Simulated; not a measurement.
# CH6FNSi: rigid torsion scan from a Python script

A script is to give a rigid torsion scan; the system is CH6FNSi. SMILES: NC(F)[SiH3].

Computed with an electronic-structure code through its Python package. Level of theory: r2SCAN/def2-SVP.

### Step 1. The structure

Bond lengths: N1–C2 1.392 Å, C2–F3 1.355 Å, C2–Si4 1.833 Å, N1–H5 1.041 Å, N1–H6 1.059 Å, C2–H7 1.119 Å, Si4–H8 1.511 Å, Si4–H9 1.563 Å, Si4–H10 1.449 Å. Angles (14 of 15 angles, heavy atoms first): N1–C2–F3 104.4°, N1–C2–Si4 116.6°, F3–C2–Si4 108.0°, N1–C2–H7 110.5°, F3–C2–H7 107.8°, Si4–C2–H7 109.0°, C2–N1–H5 112.4°, C2–N1–H6 113.6°, C2–Si4–H8 109.6°, C2–Si4–H9 109.8°, C2–Si4–H10 117.1°, H5–N1–H6 105.4°, H8–Si4–H9 103.9°, H8–Si4–H10 108.9°.

The script holds or builds the structure itself.

### Step 2. The code

ch6fnsi_torsion.py reads:

```python
import dft
from ase import Atoms

BASIS = 'def2-SVP'
FUNCTIONAL = 'r2scan'
FORCE_TOL = 0.02


def main() -> None:
    atoms = Atoms(['N', 'C', 'F', 'Si', 'H', 'H', 'H', 'H', 'H', 'H'], positions=[
        (-0.4689, 1.1685, -0.9103),
        (0.5713, 0.4228, -0.3619),
        (1.1758, -0.1495, -1.4308),
        (0.0999, -0.91, 0.8048),
        (-1.0558, 0.61, -1.564),
        (-1.1409, 1.5547, -0.1886),
        (1.3168, 1.0943, 0.1335),
        (-0.8935, -1.8351, 0.1421),
        (-0.6949, -0.3044, 2.0066),
        (1.1731, -1.7025, 1.3715),
    ])

    first = (
        dft.Crystal.molecule_from_ase(atoms).calculation()
        .basis(gaussian=BASIS)
        .functional(FUNCTIONAL)
        .relax(force_tolerance=FORCE_TOL, max_steps=80)
    )
    atoms.positions = first.run(threads=1, pin='off').report['positions_ang']

    start = atoms.get_dihedral(2, 1, 0, 4)
    energies = {}
    for turn in range(0, 360, 30):
        turned = atoms.copy()
        turned.set_dihedral(2, 1, 0, 4, start + turn, indices=[0, 4, 5])
        setup = (
            dft.Crystal.molecule_from_ase(turned).calculation()
            .basis(gaussian=BASIS)
            .functional(FUNCTIONAL)
        )
        energies[round((start + turn) % 360)] = setup.run(threads=1, pin='off').report['free_energy_ev']
    floor = min(energies.values())
    print('dihedral F2-C1-N0-H4 (deg)   E - E(min) (kJ/mol)')
    for angle, e in sorted(energies.items()):
        print(f'{angle:8d} {96.485332 * (e - floor):14.3f}  ' + '#' * int(30 * (e - floor) / max(max(energies.values()) - floor, 1e-9)))


if __name__ == '__main__':
    main()
```

### Step 3. The run

Command:

```
$ python ch6fnsi_torsion.py
```

The log of the run:

```text
dihedral F2-C1-N0-H4 (deg)   E - E(min) (kJ/mol)
       1         44.060  #######################
      31         15.390  ########
      61          0.000
      91         16.095  ########
     121         47.003  ########################
     151         57.199  ##############################
     181         43.163  ######################
     211         28.870  ###############
     241         27.124  ##############
     271         33.068  #################
     301         44.873  #######################
     331         55.104  ############################
```

It took 70 s on 1 thread of Intel Xeon 6975P-C (Granite Rapids), shared host; peak memory 0.25 GiB.

Lines on the test bed's own set-up are left out of the output.

### Step 4. The relaxation of run 0, step by step

Step by step:

```
step  energy from step 1 (eV)  largest force component (eV/Å)
   1                   0.0000                          3.2668
   2                  -0.2940                          1.3323
   3                  -0.3682                          0.3955
   4                  -0.4050                          0.5859
   5                  -0.3783                          0.7581
   6                  -0.4261                          0.1733
   7                  -0.4389                          0.1620
   8                  -0.4547                          0.1234
   9                  -0.4756                          0.1568
  10                  -0.4554                          1.5325
  11                  -0.4867                          0.1747
  12                  -0.5107                          1.2686
  13                  -0.5381                          1.9366
  14                  -0.6386                          0.9553
  15                  -0.6432                          0.6041
  16                  -0.6682                          0.2549
  17                  -0.6728                          0.0393
  18                  -0.6729                          0.0291
  19                  -0.6730                          0.0072
```

Step 1 is the start. Steps 5, 10 were tried and not accepted.

Before: Bond lengths: N1–C2 1.392 Å, C2–F3 1.355 Å, C2–Si4 1.833 Å, N1–H5 1.041 Å, N1–H6 1.059 Å, C2–H7 1.119 Å, Si4–H8 1.511 Å, Si4–H9 1.563 Å, Si4–H10 1.449 Å. Angles (14 of 15 angles, heavy atoms first): N1–C2–F3 104.4°, N1–C2–Si4 116.6°, F3–C2–Si4 108.0°, N1–C2–H7 110.5°, F3–C2–H7 107.8°, Si4–C2–H7 109.0°, C2–N1–H5 112.4°, C2–N1–H6 113.6°, C2–Si4–H8 109.6°, C2–Si4–H9 109.8°, C2–Si4–H10 117.1°, H5–N1–H6 105.4°, H8–Si4–H9 103.9°, H8–Si4–H10 108.9°.

After: Bond lengths: N1–C2 1.408 Å, C2–F3 1.432 Å, C2–Si4 1.909 Å, N1–H5 1.019 Å, N1–H6 1.020 Å, C2–H7 1.105 Å, Si4–H8 1.494 Å, Si4–H9 1.493 Å, Si4–H10 1.490 Å. Angles (14 of 15 angles, heavy atoms first): N1–C2–F3 113.3°, N1–C2–Si4 112.0°, F3–C2–Si4 105.6°, N1–C2–H7 108.9°, F3–C2–H7 105.3°, Si4–C2–H7 111.6°, C2–N1–H5 112.6°, C2–N1–H6 113.0°, C2–Si4–H8 107.3°, C2–Si4–H9 110.8°, C2–Si4–H10 109.8°, H5–N1–H6 108.7°, H8–Si4–H9 109.6°, H8–Si4–H10 109.7°.

Run 0 is this relaxation; the runs after it count from 1.

### Step 5. What each run gave

One row for each of the 12 runs:

```
run  turn (°)  energy from run 1 (eV)  SCF cycles  CPU time (s)
  1         0                  0.0000          16           1.9
  2        30                  0.1668          16           1.8
  3        60                  0.4872          16           1.9
  4        90                  0.5928          17           1.9
  5       120                  0.4474          17           1.8
  6       150                  0.2992          16           1.7
  7       180                  0.2811          17             2
  8       210                  0.3427          17           1.9
  9       240                  0.4651          17             2
 10       270                  0.5711          17           1.9
 11       300                  0.4567          17           1.9
 12       330                  0.1595          16           1.9
```

### Step 6. Results

| quantity | value |
| --- | --- |
| runs compared | 12 |
| range of energy | 0.593 eV |
| lowest point, turn (°) | 0 |

**Reading.** The lowest point lies at a turn of 0°, the highest 0.593 eV (57.2 kJ/mol) above it at 90°. The grid can miss the true lowest and highest points, and the rest of the molecule is held rigid. Run 0: After 16 moves the largest shift is 1.271 Å, of atom 6 (H). So large a move can change the bonding: the results belong to the relaxed structure. The scan is rigid and the energies are electronic, in a modest basis. With rigid groups the curve can differ much from the relaxed path, the start wasn't checked as a minimum of this torsion, and equivalent turns needn't return to the same energy.
